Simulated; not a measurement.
# AlCl2 (SMILES [Cl][Al][Cl]) at UHSE06/STO-3G

What is the electronic atomisation energy of AlCl2 at UHSE06/STO-3G? 

The calculation is run with an electronic-structure code.

32 further runs of the same task are left out: 4 that didn't finish, 28 set aside as unsound or not needed.

## (1) Starting point

AlCl2: 3 atoms, total charge 0, spin state doublet. As SMILES, `[Cl][Al][Cl]`. The shape is that of a PBE0-D4/def2-TZVP optimisation.

Bond lengths: Cl1–Al2 2.102 Å, Al2–Cl3 2.102 Å. Angles: Cl1–Al2–Cl3 118.9°.

## (2) The energy at UHSE06/STO-3G

in.yaml reads:

```yaml
crystal:
  periodic: [false, false, false]
  atoms:
    - {symbol: Cl, position_ang: [1.374800, 0.868300, 0.838700]}
    - {symbol: Al, position_ang: [-0.432100, 0.520700, -0.177200]}
    - {symbol: Cl, position_ang: [-0.953600, -1.453800, -0.674700]}
basis:
  gaussian:
    orbitals: STO-3G
magnetization:
  spin_polarized: true
  initial_magnetization: 1
hamiltonian:
  xc: hse06
accuracy: high
```

Started as:

```bash
dft run in.yaml --threads 1 --pin off --max-ram 2610MiB --events-out events.jsonl --progress --plain --runs-dir runs
```

Output:

```text
Warning: RAYON_NUM_THREADS=1 ignored (pool sized by the plan → 1); use --threads N
Functional definition: HSE06
  name "HSE06"
  parameter a = 0.25
  parameter omega = 0.11/bohr
  exchange = pbe_x - a*pbe_x_sr(omega) + a*exact_x_sr(omega)
  correlation = pbe_c
479 factors; integrals over basis functions are off by at most 1.3e-8 eV
62 factors; integrals over basis functions are off by at most 6.7e-10 eV
mean field evaluation 1: about -31279.5206 eV, gradient 1.6e1 eV
mean field evaluation 2: about -31278.8181 eV, gradient 1.9e1 eV
mean field evaluation 4: about -31282.0578 eV, gradient 1.0e-1 eV
mean field evaluation 8: about -31282.0580 eV, gradient 1.4e-3 eV
mean field evaluation 16: about -31282.0580 eV, gradient 2.9e-9 eV
mean field -31282.05804082 eV, -1149.5944292596 hartree, gradient 3.5e-9 eV, S^2 0.751977; 0 other end points of the search recorded, 0 dependent functions left out
reference -31282.05804255 eV, -1149.5944293231 hartree; 24, 23 occupied and 3, 4 virtual orbitals, 479 factors
Total energy: -31282.05804255 eV, -1149.5944293231 hartree
```

Wall time 2.4 s (1 thread of Arm Neoverse V2, shared host); peak memory 0.15 GiB.

## (3) The Al atom at the same level

input.yaml reads:

```yaml
crystal:
  periodic: [false, false, false]
  atoms:
    - {symbol: Al, position_ang: [0.000000, 0.000000, 0.000000]}
basis:
  gaussian: {orbitals: STO-3G}
hamiltonian: {xc: hse06}
accuracy: high
magnetization: {spin_polarized: true, initial_magnetization: 1}
```

Run the same way, it converges to -239.20137 Eh (log not shown).

## (4) The Cl atom

input.yaml reads:

```yaml
basis:
  gaussian:
    orbitals: STO-3G
crystal:
  periodic: [false, false, false]
  atoms:
    - {symbol: Cl, position_ang: [0.000000, 0.000000, 0.000000]}
accuracy: high
hamiltonian:
  xc: {name: HSE06}
magnetization:
  spin_polarized: true
  initial_magnetization: 1
```

Run the same way, it converges to -454.98149 Eh (log not shown).

## (5) Summary of results

At UHSE06/STO-3G:

```
                     quantity           value
       molecule: total energy  -1149.59443 Eh
               molecule: ⟨S²⟩           0.752
        Al atom: total energy   -239.20137 Eh
                Al atom: ⟨S²⟩           0.750
        Cl atom: total energy   -454.98149 Eh
                Cl atom: ⟨S²⟩           0.750
electronic atomisation energy       11.703 eV
```

Taking the molecule apart into free atoms costs 11.70 eV (1129 kJ/mol), before zero-point energy and without spin-orbit coupling. In a minimal basis such a difference can be off by several eV, whatever the method.
